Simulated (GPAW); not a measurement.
Runs of GPAW 26.7.0 on SiSe. It takes space group P-6m2 (No. 187, hexagonal). The conventional cell has a = 3.595 Å, b = 3.595 Å, c = 3.599 Å, α = 90.00°, β = 90.00°, γ = 120.00°. Si (site symmetry -6m2) is surrounded by 6 Se at 2.75 Å. Se (site symmetry -6m2) is surrounded by 6 Si at 2.75 Å. The cell was built by a generator and needn't be a form met in nature.

```csv
level,gap on the mesh (eV),pressure (GPa),relaxed volume (Å³/atom)
BLYP+D3(BJ)+ATM,none,0.1,20.20
BLYP+D3(BJ),none,0.0,(b)
BLYP+D3,none,0.0,22.97
BLYP,none,-0.1,(a)
BLYP+D3M(BJ),none,0.0,19.98
BLYP+D3(op),none,0.1,22.84
```

Alike in all rows: task relaxation of cell and atoms; potentials or basis PAW data sets generated in the run's folder for this functional, pw; no spin polarisation; cell relaxed; k mesh 7 × 7 × 6; cutoff (eV) 600; smearing fermi-dirac 0.05 eV.

Question: Estimate the missing entries.

Answer: (a) 23.27; (b) 20.07.

Caveats: the real-space grid changes only in steps as the cell moves; pairwise dispersion overbinds metals, which lowers pressure and volume (some runs); the volume moved by over 15 % at a fixed basis, so the end points are rough (some runs).

A k mesh can miss the band edges, and the runs leave out spin-orbit coupling on Se.

A gap of «none» marks a metal or a gap under the smearing width.

Timing: 6 timed runs behind this (inputs of 2 atoms) needed 21 to 85 s of wall time each (median 49 s), on one thread of AMD EPYC 9R45 (Zen 5). Among them: BLYP+D3(BJ) cell relaxation, 21 s; BLYP cell relaxation, 70 s; BLYP+D3 cell relaxation, 85 s. Each time covers all that its run computed. The hosts were shared with other jobs.
